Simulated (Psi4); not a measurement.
# C3H7Br (1-bromopropane): B2PLYP/def2-SVP (density fitting for correlation)

What is the vertical singlet–triplet gap of C3H7Br (1-bromopropane) at B2PLYP/def2-SVP (density fitting for correlation)? 

Program for the calculation: Psi4 1.11.

## 1. The structure to begin with

C3H7Br has 11 atoms, charge 0, and is taken as a singlet. SMILES: `CCCBr`. Geometry: relaxed at PBE0-D4/def2-TZVP. This is one conformer, not always the lowest.

Bond lengths: C1–C2 1.517 Å, C2–C3 1.510 Å, C3–Br4 1.953 Å, C1–H5 1.092 Å, C1–H6 1.092 Å, C1–H7 1.093 Å, C2–H8 1.094 Å, C2–H9 1.098 Å, C3–H10 1.089 Å, C3–H11 1.088 Å. Some angles: C1–C2–C3 114.2°, C2–C3–Br4 112.5°, C1–C2–H8 110.4°, C1–C2–H9 109.7°, C3–C2–H8 109.3°, C3–C2–H9 106.4°, C2–C1–H5 111.0°, C2–C1–H6 110.9°, C2–C1–H7 111.1°, C2–C3–H10 112.1°.

## 2. A single-point energy at B2PLYP/def2-SVP (density fitting for correlation)

c3h7br.json reads:

```json
{
 "schema_name": "qcschema_input",
 "schema_version": 1,
 "molecule": {
  "schema_name": "qcschema_molecule",
  "schema_version": 2,
  "symbols": ["C", "C", "C", "Br", "H", "H", "H", "H", "H", "H", "H"],
  "geometry": [-1.04955389, 2.22288484, 0.32994618, -0.43973927, -0.48792729, 1.03613683, 1.41956226, -1.76387036, -0.71148189, 0.08050233, -2.20190888, -4.12262651, -1.92846551, 2.32228443, -1.53370172, -2.34855163, 3.06419091, 1.6939505, 0.66027031, 3.38242079, 0.28534864, -2.16940559, -1.61533789, 1.131568, 0.40175577, -0.54461907, 2.93096522, 3.14544913, -0.66575051, -0.9439182, 1.89841886, -3.66115539, -0.08069131],
  "molecular_charge": 0,
  "molecular_multiplicity": 1,
  "fix_symmetry": "c1"
 },
 "driver": "energy",
 "model": {
  "method": "b2plyp",
  "basis": "def2-SVP"
 },
 "keywords": {
  "puream": true,
  "e_convergence": 1e-09,
  "d_convergence": 1e-08,
  "scf_type": "pk",
  "dft_radial_points": 99,
  "dft_spherical_points": 590,
  "num_frozen_docc": 12
 }
}
```

The run is started by

```bash
$ psi4 --qcschema c3h7br.json -n 1 --memory 1600MB
```

stdout, cut to the lines that bear on the results:

```text
[...]
  Running in c1 symmetry.
[...]
  Nuclear repulsion =  245.542620496683469
[...]
  Multiplicity = 1
[...]
  Nalpha       = 30
  Nbeta        = 30
[...]
    Number of basis functions: 109
[...]
   @RKS iter   1: -2691.16266489799955   -1.60866e+00   1.19070e-02 DIIS/ADIIS
[...]
   @RKS iter  11: -2691.53074484520630   -3.63798e-12   7.37117e-09 DIIS
[...]
    Orbital Energies [Eh]
    ---------------------
    Doubly Occupied:
       1A   -485.776631     2A    -63.559444     3A    -57.199286
       4A    -57.196617     5A    -57.196577     6A    -10.677990
       7A    -10.634810     8A    -10.618039     9A     -9.144201
      10A     -6.887237    11A     -6.876326    12A     -6.876144
      13A     -2.847258    14A     -2.843653    15A     -2.843496
      16A     -2.833793    17A     -2.833791    18A     -0.935865
      19A     -0.856424    20A     -0.768170    21A     -0.674007
      22A     -0.546112    23A     -0.535409    24A     -0.492403
      25A     -0.445552    26A     -0.429003    27A     -0.417557
      28A     -0.392274    29A     -0.322811    30A     -0.320623
[...]
  @RKS Final Energy: -2691.53074484520630
   => Energetics <=
    Nuclear Repulsion Energy =            245.5426204966834689
    One-Electron Energy =               -4229.1382856437239752
    Two-Electron Energy =                1344.5030426323153279
    DFT Exchange-Correlation Energy =     -52.4381223304809865
    Empirical Dispersion Energy =           0.0000000000000000
    VV10 Nonlocal Energy =                  0.0000000000000000
    Total Energy =                      -2691.5307448452058452
[...]
 Multipole Moments:
 ------------------------------------------------------------------------------------
     Multipole            Electronic (a.u.)      Nuclear  (a.u.)        Total (a.u.)
 ------------------------------------------------------------------------------------
 L = 1.  Multiply by 2.5417464519 to convert [e a0] to [Debye]
 Dipole X            :          0.7003477           -0.4860635            0.2142842
 Dipole Y            :         -9.4189807            9.5610538            0.1420731
 Dipole Z            :        -16.8019432           17.5720119            0.7700686
 Magnitude           :                                                    0.8118548
[...]
```

The result, in JSON:

```text
{
 "driver": "energy",
 "model": {
  "method": "b2plyp",
  "basis": "def2-SVP"
 },
 "success": true,
 "return_result": -2691.747442440223,
 "properties": {
  "calcinfo_nbasis": 109,
  "calcinfo_nmo": 109,
  "calcinfo_nalpha": 30,
  "calcinfo_nbeta": 30,
  "calcinfo_natom": 11,
  "nuclear_repulsion_energy": 245.54262049668347,
  "return_energy": -2691.747442440223,
  "scf_one_electron_energy": -4229.138285643724,
  "scf_two_electron_energy": 1344.5030426323153,
  "scf_xc_energy": -52.43812233048099,
  "scf_dipole_moment": [0.21428418114321468, 0.1420731130588102, 0.7700686384685191],
  "scf_total_energy": -2691.5307448452063,
  "scf_iterations": 11
 }
}
```

Wall time 21 s (1 thread of AMD EPYC 9R14 (Zen 4), shared host); peak memory 0.61 GiB.

## 3. The triplet at the same level

input.json reads:

```json
{
 "schema_name": "qcschema_input",
 "schema_version": 1,
 "molecule": {
  "schema_name": "qcschema_molecule",
  "schema_version": 2,
  "symbols": ["C", "C", "C", "Br", "H", "H", "H", "H", "H", "H", "H"],
  "geometry": [-1.04955389, 2.22288484, 0.32994618, -0.43973927, -0.48792729, 1.03613683, 1.41956226, -1.76387036, -0.71148189, 0.08050233, -2.20190888, -4.12262651, -1.92846551, 2.32228443, -1.53370172, -2.34855163, 3.06419091, 1.6939505, 0.66027031, 3.38242079, 0.28534864, -2.16940559, -1.61533789, 1.131568, 0.40175577, -0.54461907, 2.93096522, 3.14544913, -0.66575051, -0.9439182, 1.89841886, -3.66115539, -0.08069131],
  "molecular_charge": 0,
  "molecular_multiplicity": 3,
  "fix_symmetry": "c1"
 },
 "driver": "energy",
 "model": {
  "method": "b2plyp",
  "basis": "def2-SVP"
 },
 "keywords": {
  "reference": "uks",
  "puream": true,
  "e_convergence": 1e-09,
  "d_convergence": 1e-08,
  "scf_type": "pk",
  "dft_radial_points": 99,
  "dft_spherical_points": 590,
  "num_frozen_docc": 12,
  "maxiter": 200
 }
}
```

The run is started by

```bash
$ psi4 --qcschema input.json -n 1 --memory 1600MB
```

stdout, cut to the lines that bear on the results:

```text
[...]
  Running in c1 symmetry.
[...]
  Nuclear repulsion =  245.542620496683469
[...]
  Multiplicity = 3
[...]
  Nalpha       = 31
  Nbeta        = 29
[...]
    Number of basis functions: 109
[...]
   @UKS iter   1: -2690.91098264229868   -1.35698e+00   1.19361e-02 DIIS/ADIIS
[...]
   @UKS iter  24: -2691.31419552652915    0.00000e+00   6.61413e-09 DIIS
[...]
   @S^2 Observed:                2.007386765E+00
[...]
    Orbital Energies [Eh]
    ---------------------
    Alpha Occupied:
       1A   -485.836235     2A    -63.617271     3A    -57.260128
       4A    -57.255157     5A    -57.252951     6A    -10.611754
       7A    -10.610511     8A    -10.592373     9A     -9.205483
      10A     -6.954226    11A     -6.938015    12A     -6.932070
      13A     -2.910738    14A     -2.906906    15A     -2.902724
      16A     -2.892020    17A     -2.891136    18A     -0.961051
      19A     -0.872544    20A     -0.768659    21A     -0.664132
      22A     -0.534811    23A     -0.525251    24A     -0.483068
      25A     -0.463293    26A     -0.429256    27A     -0.413866
      28A     -0.394389    29A     -0.390643    30A     -0.364283
      31A     -0.114223
[...]
  @UKS Final Energy: -2691.31419552652915
   => Energetics <=
    Nuclear Repulsion Energy =            245.5426204966834689
    One-Electron Energy =               -4227.6824909587676302
    Two-Electron Energy =                1343.2786831760270161
    DFT Exchange-Correlation Energy =     -52.4530082404721867
    Empirical Dispersion Energy =           0.0000000000000000
    VV10 Nonlocal Energy =                  0.0000000000000000
    Total Energy =                      -2691.3141955265296019
[...]
 Multipole Moments:
 ------------------------------------------------------------------------------------
     Multipole            Electronic (a.u.)      Nuclear  (a.u.)        Total (a.u.)
 ------------------------------------------------------------------------------------
 L = 1.  Multiply by 2.5417464519 to convert [e a0] to [Debye]
 Dipole X            :          0.4926698           -0.4860635            0.0066063
 Dipole Y            :         -9.5713156            9.5610538           -0.0102618
 Dipole Z            :        -17.5561455           17.5720119            0.0158663
 Magnitude           :                                                    0.0200172
[...]
```

The result, in JSON:

```text
{
 "driver": "energy",
 "model": {
  "method": "b2plyp",
  "basis": "def2-SVP"
 },
 "success": true,
 "return_result": -2691.5257160525575,
 "properties": {
  "calcinfo_nbasis": 109,
  "calcinfo_nmo": 109,
  "calcinfo_nalpha": 31,
  "calcinfo_nbeta": 29,
  "calcinfo_natom": 11,
  "nuclear_repulsion_energy": 245.54262049668347,
  "return_energy": -2691.5257160525575,
  "scf_one_electron_energy": -4227.682490958768,
  "scf_two_electron_energy": 1343.278683176027,
  "scf_xc_energy": -52.45300824047219,
  "scf_dipole_moment": [0.006606330430132368, -0.010261797165821207, 0.015866342000538936],
  "scf_total_energy": -2691.314195526529,
  "scf_iterations": 24
 }
}
```

Wall time 61 s (1 thread of AMD EPYC 9R14 (Zen 4), shared host); peak memory 0.61 GiB.

## 4. Outcome

At B2PLYP/def2-SVP (density fitting for correlation), 12 core orbitals frozen:

| quantity | value |
| --- | --- |
| singlet: total energy | -2691.74744 Eh |
| singlet: HOMO energy (SCF part's orbitals) | -8.72 eV |
| singlet: LUMO energy (SCF part's orbitals) | 1.97 eV |
| singlet: HOMO–LUMO gap (SCF part's orbitals) | 10.70 eV |
| triplet: total energy | -2691.52572 Eh |
| triplet: HOMO energy (SCF part's orbitals) (highest over α and β) | -3.11 eV |
| triplet: ⟨S²⟩ | 2.007 |
| vertical energy of the triplet above the singlet | 6.033 eV |

**Reading.** At this shape the triplet lies 6.03 eV (582 kJ/mol) above the singlet.
